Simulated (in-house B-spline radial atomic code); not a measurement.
# Ts¹⁰³⁺: excited configurations in jj coupling

Wanted: excitation energies of Ts¹⁰³⁺ as differences of total energies (ΔSCF).

Method: Dirac-Hartree-Fock, average of configuration, Fermi nucleus, basis-set limit. Code: in-house B-spline radial atomic code version 1.

## Step 1: What is computed

```
element       : tennessine (Z = 117)
charge        : +103
electrons     : 14
configuration : 1s2 2s2 2p6 3s2 3p-2
Hamiltonian   : Dirac-Coulomb
nucleus       : Fermi, rms radius 6.129 fm
```

In configurations, a minus sign after the shell means j = l − 1/2 and a plus sign j = l + 1/2; the count of electrons follows.

The configuration is taken from the isoelectronic series, and need not be the lowest at this charge.

Settings of the run:

```ini
Z = 117
electrons = 14.0
configuration = 1s2 2s2 2p6 3s2 3p-2
hamiltonian = dirac
method = hf
spin_polarised = False
nucleus = fermi
rms_radius = 6.128898200322215
mass_number = 294
atomic_mass = 294.21084
speed_of_light = 137.035999084
```

From the earlier run of the reference: total energy -36454.452267 hartree. Levels, eight at most:

```tsv
orbital	occupation	energy (eV)	<r> (bohr)
1s1/2	2	-229226.3	0.008982
2s1/2	2	-56800.7	0.03649
2p1/2	2	-55934.5	0.02779
2p3/2	4	-41589.3	0.04175
3s1/2	2	-22347.0	0.09345
3p1/2	2	-22027.5	0.08539
```

## Step 2: Run with 1s2 2s2 2p-1 2p+4 3s2 3p-2 6f+1

Settings: those of step 1 with these lines changed.

```diff
@@ -2,3 +2,3 @@
 electrons = 14.0
-configuration = 1s2 2s2 2p6 3s2 3p-2
+configuration = 1s2 2s2 2p-1 2p+4 3s2 3p-2 6f+1
 hamiltonian = dirac
```

Main fields of the result record, rounded:

```text
{
  "status": "converged",
  "scf [iteration, energy, orbital gradient]": [
    [1, -34500.3936045, 21.4],
    [2, -34552.0051938, 0.907],
    [3, -34552.021454, 0.444],
    [4, -34552.025369, 0.217],
    [5, -34552.0266113, 0.00489],
    [6, -34552.0266117, 1.3e-05],
    [7, -34552.0266117, 1.72e-07]
  ],
  "energy [hartree]": {"total": -34552.0266117, "kinetic": 58036.7460704, "nuclear": -94245.806177, "coulomb": 1925.11015812, "exact_exchange": -268.076663221},
  "breit [hartree]": {"gaunt": 70.09721, "retardation": -5.635244, "frequency_dependence": -2.30274},
  "qed [hartree]": {"uehling": -42.14204, "wichmann_kroll": 2.696286},
  "recoil [hartree]": 0.04157682,
  "orbitals [hartree, bohr; first row names the columns]": [
    ["name", "occ", "eps", "<r>"],
    ["1s1/2", 2.0, -8467.4248, 0.0089712],
    ["2s1/2", 2.0, -2110.0419, 0.036333],
    ["2p1/2", 1.0, -2085.405, 0.027733],
    ["2p3/2", 4.0, -1549.5891, 0.041493],
    ["3s1/2", 2.0, -831.5255, 0.09284],
    ["3p1/2", 2.0, -820.31632, 0.084668],
    ["6f7/2", 1.0, -152.61467, 0.45176]
  ],
  "sum_r [bohr^k]": {"-1": 806.9082, "1": 1.09109, "2": 0.2819158},
  "energy_minus_base [hartree]": 1902.42566
}
```

Run time: 0.2 s. Hardware: 1 thread, shared host.

energy_minus_base is the energy less that of the reference run.

## Step 3: 1s2 2s2 2p6 3s2 3p+1 7g+1

Settings: those of step 2 with these lines changed.

```diff
@@ -2,3 +2,3 @@
 electrons = 14.0
-configuration = 1s2 2s2 2p-1 2p+4 3s2 3p-2 6f+1
+configuration = 1s2 2s2 2p6 3s2 3p+1 7g+1
 hamiltonian = dirac
```

Main fields:

```text
{
  "status": "converged",
  "scf [iteration, energy, orbital gradient]": [
    [1, -35557.4828195, 22.9],
    [2, -35610.4097805, 0.617],
    [3, -35610.4466846, 0.3],
    [4, -35610.455364, 0.145],
    [5, -35610.4580297, 0.00418],
    [6, -35610.4580322, 9.6e-06],
    [7, -35610.4580322, 3.35e-08]
  ],
  "energy [hartree]": {"total": -35610.4580322, "kinetic": 60039.0257639, "nuclear": -97421.6255539, "coulomb": 2067.67076244, "exact_exchange": -295.529004722},
  "breit [hartree]": {"gaunt": 76.77456, "retardation": -6.089449, "frequency_dependence": -2.486203},
  "qed [hartree]": {"uehling": -42.50831, "wichmann_kroll": 2.728206},
  "recoil [hartree]": 0.04023773,
  "orbitals [hartree, bohr; first row names the columns]": [
    ["name", "occ", "eps", "<r>"],
    ["1s1/2", 2.0, -8444.6352, 0.0089775],
    ["2s1/2", 2.0, -2101.3241, 0.036428],
    ["2p1/2", 2.0, -2068.8566, 0.027781],
    ["2p3/2", 4.0, -1541.6983, 0.041664],
    ["3s1/2", 2.0, -829.22999, 0.093152],
    ["3p3/2", 1.0, -672.13559, 0.10624],
    ["7g9/2", 1.0, -111.29579, 0.60318]
  ],
  "sum_r [bohr^k]": {"-1": 834.0598, "1": 1.208754, "2": 0.4593198},
  "energy_minus_base [hartree]": 843.994235
}
```

Wall time 0.22 s (1 thread, shared host).

## Step 4: 1s2 2s2 2p6 3s2 3p+1 3d+1

Settings: those of step 3 with these lines changed.

```diff
@@ -2,3 +2,3 @@
 electrons = 14.0
-configuration = 1s2 2s2 2p6 3s2 3p+1 7g+1
+configuration = 1s2 2s2 2p6 3s2 3p+1 3d+1
 hamiltonian = dirac
```

Main fields:

```text
{
  "status": "converged",
  "scf [iteration, energy, orbital gradient]": [
    [1, -36072.5701292, 22.8],
    [2, -36124.9966448, 0.627],
    [3, -36125.0380042, 0.304],
    [4, -36125.047685, 0.147],
    [5, -36125.0506396, 0.00454],
    [6, -36125.0506428, 8.51e-06],
    [7, -36125.0506428, 2.43e-08]
  ],
  "energy [hartree]": {"total": -36125.0506428, "kinetic": 60562.6607059, "nuclear": -98575.0519246, "coulomb": 2186.31670754, "exact_exchange": -298.976131573},
  "breit [hartree]": {"gaunt": 77.37994, "retardation": -6.25666, "frequency_dependence": -2.50559},
  "qed [hartree]": {"uehling": -42.49401, "wichmann_kroll": 2.727363},
  "recoil [hartree]": 0.0402189,
  "orbitals [hartree, bohr; first row names the columns]": [
    ["name", "occ", "eps", "<r>"],
    ["1s1/2", 2.0, -8434.6827, 0.0089775],
    ["2s1/2", 2.0, -2091.7964, 0.036442],
    ["2p1/2", 2.0, -2059.0611, 0.027789],
    ["2p3/2", 4.0, -1532.5134, 0.041701],
    ["3s1/2", 2.0, -822.34516, 0.093377],
    ["3p3/2", 1.0, -665.97401, 0.10658],
    ["3d5/2", 1.0, -625.91164, 0.095206]
  ],
  "sum_r [bohr^k]": {"-1": 843.9177, "1": 0.7017676, "2": 0.05803712},
  "energy_minus_base [hartree]": 329.401624
}
```

Wall time 0.19 s (1 thread, shared host).

## Step 5: Run with 1s2 2s2 2p6 3s2 3p-1 4s1

Settings: those of step 4 with these lines changed.

```diff
@@ -2,3 +2,3 @@
 electrons = 14.0
-configuration = 1s2 2s2 2p6 3s2 3p+1 3d+1
+configuration = 1s2 2s2 2p6 3s2 3p-1 4s1
 hamiltonian = dirac
```

Main fields:

```text
{
  "status": "converged",
  "scf [iteration, energy, orbital gradient]": [
    [1, -36024.0371026, 25.3],
    [2, -36075.2320185, 0.735],
    [3, -36075.2736125, 0.356],
    [4, -36075.2833315, 0.172],
    [5, -36075.2862907, 0.00549],
    [6, -36075.286294, 5.88e-06],
    [7, -36075.286294, 5.16e-08]
  ],
  "energy [hartree]": {"total": -36075.286294, "kinetic": 61307.3586973, "nuclear": -99247.771833, "coulomb": 2163.98681725, "exact_exchange": -298.859975561},
  "breit [hartree]": {"gaunt": 78.71222, "retardation": -6.169396, "frequency_dependence": -2.188633},
  "qed [hartree]": {"uehling": -43.17399, "wichmann_kroll": 2.772342},
  "recoil [hartree]": 0.03924396,
  "orbitals [hartree, bohr; first row names the columns]": [
    ["name", "occ", "eps", "<r>"],
    ["1s1/2", 2.0, -8433.6574, 0.0089796],
    ["2s1/2", 2.0, -2094.0335, 0.036453],
    ["2p1/2", 2.0, -2061.8133, 0.027797],
    ["2p3/2", 4.0, -1534.5035, 0.041706],
    ["3s1/2", 2.0, -824.45665, 0.093257],
    ["3p1/2", 1.0, -813.93048, 0.08513],
    ["4s1/2", 1.0, -430.2932, 0.17959]
  ],
  "sum_r [bohr^k]": {"-1": 849.6891, "1": 0.7645209, "2": 0.07962713},
  "energy_minus_base [hartree]": 379.165973
}
```

Wall time 0.16 s (1 thread, shared host).

## Step 6: Run with 1s2 2s2 2p6 3s2 3p-1 4d+1

Settings: those of step 5 with these lines changed.

```diff
@@ -2,3 +2,3 @@
 electrons = 14.0
-configuration = 1s2 2s2 2p6 3s2 3p-1 4s1
+configuration = 1s2 2s2 2p6 3s2 3p-1 4d+1
 hamiltonian = dirac
```

Main fields:

```text
{
  "status": "converged",
  "scf [iteration, energy, orbital gradient]": [
    [1, -35944.1265883, 25.3],
    [2, -35995.603819, 0.736],
    [3, -35995.6414552, 0.357],
    [4, -35995.6502822, 0.173],
    [5, -35995.6529832, 0.00524],
    [6, -35995.6529859, 3.93e-06],
    [7, -35995.6529859, 4.61e-08]
  ],
  "energy [hartree]": {"total": -35995.6529859, "kinetic": 60996.276734, "nuclear": -98850.5073443, "coulomb": 2156.24434614, "exact_exchange": -297.666721737},
  "breit [hartree]": {"gaunt": 78.31119, "retardation": -6.141274, "frequency_dependence": -2.205934},
  "qed [hartree]": {"uehling": -42.83449, "wichmann_kroll": 2.752961},
  "recoil [hartree]": 0.03887187,
  "orbitals [hartree, bohr; first row names the columns]": [
    ["name", "occ", "eps", "<r>"],
    ["1s1/2", 2.0, -8434.929, 0.0089793],
    ["2s1/2", 2.0, -2094.3632, 0.036453],
    ["2p1/2", 2.0, -2062.4203, 0.027791],
    ["2p3/2", 4.0, -1534.9429, 0.041702],
    ["3s1/2", 2.0, -824.5183, 0.093267],
    ["3p1/2", 1.0, -814.18275, 0.085125],
    ["4d5/2", 1.0, -350.65937, 0.19231]
  ],
  "sum_r [bohr^k]": {"-1": 846.2811, "1": 0.7772232, "2": 0.08543667},
  "energy_minus_base [hartree]": 458.799281
}
```

It took 0.19 s on 1 thread, shared host.

## Step 7: 1s2 2s2 2p6 3s2 3p-1 3p+1

Settings: those of step 6 with these lines changed.

```diff
@@ -2,3 +2,3 @@
 electrons = 14.0
-configuration = 1s2 2s2 2p6 3s2 3p-1 4d+1
+configuration = 1s2 2s2 2p6 3s2 3p-1 3p+1
 hamiltonian = dirac
```

Main fields:

```text
{
  "status": "converged",
  "scf [iteration, energy, orbital gradient]": [
    [1, -36259.3141049, 25.2],
    [2, -36310.2679038, 0.74],
    [3, -36310.3157528, 0.357],
    [4, -36310.3268874, 0.172],
    [5, -36310.3302585, 0.00613],
    [6, -36310.3302628, 4.25e-06],
    [7, -36310.3302628, 2.14e-08]
  ],
  "energy [hartree]": {"total": -36310.3302628, "kinetic": 61364.1092259, "nuclear": -99588.38676, "coulomb": 2215.27014597, "exact_exchange": -301.322874643},
  "breit [hartree]": {"gaunt": 79.37347, "retardation": -6.339193, "frequency_dependence": -2.392178},
  "qed [hartree]": {"uehling": -42.82308, "wichmann_kroll": 2.752853},
  "recoil [hartree]": 0.03894711,
  "orbitals [hartree, bohr; first row names the columns]": [
    ["name", "occ", "eps", "<r>"],
    ["1s1/2", 2.0, -8428.8874, 0.00898],
    ["2s1/2", 2.0, -2089.8504, 0.036467],
    ["2p1/2", 2.0, -2057.3681, 0.027808],
    ["2p3/2", 4.0, -1530.7592, 0.041724],
    ["3s1/2", 2.0, -822.28518, 0.093406],
    ["3p1/2", 1.0, -811.21002, 0.08527],
    ["3p3/2", 1.0, -665.35413, 0.10666]
  ],
  "sum_r [bohr^k]": {"-1": 852.5872, "1": 0.692144, "2": 0.0563037},
  "energy_minus_base [hartree]": 144.122004
}
```

Run time: 0.15 s. Hardware: 1 thread, shared host.

## Step 8: All configurations in order

| net move | configuration | energy above the reference (eV) | largest <r> (bohr) |
| --- | --- | --- | --- |
| 3p1/2 → 3p3/2 | 1s2 2s2 2p6 3s2 3p-1 3p+1 | 3921.76 | 0.107 |
| 2×3p1/2 → 3d5/2, 3p3/2 | 1s2 2s2 2p6 3s2 3p+1 3d+1 | 8963.47 | 0.107 |
| 3p1/2 → 4s | 1s2 2s2 2p6 3s2 3p-1 4s1 | 10317.6 | 0.180 |
| 3p1/2 → 4d5/2 | 1s2 2s2 2p6 3s2 3p-1 4d+1 | 12484.6 | 0.192 |
| 2×3p1/2 → 3p3/2, 7g9/2 | 1s2 2s2 2p6 3s2 3p+1 7g+1 | 22966.3 | 0.603 |
| 2p1/2 → 6f7/2 | 1s2 2s2 2p-1 2p+4 3s2 3p-2 6f+1 | 51767.6 | 0.452 |

The energies run from 3921.76 eV (3p1/2 → 3p3/2) to 51767.6 eV (2p1/2 → 6f7/2). Koopmans' estimate of the ionisation threshold is 22027.5 eV; 2 configurations exceed it by over 2 % and could autoionise. These are averages over configurations, without correlation, not spectroscopic levels.
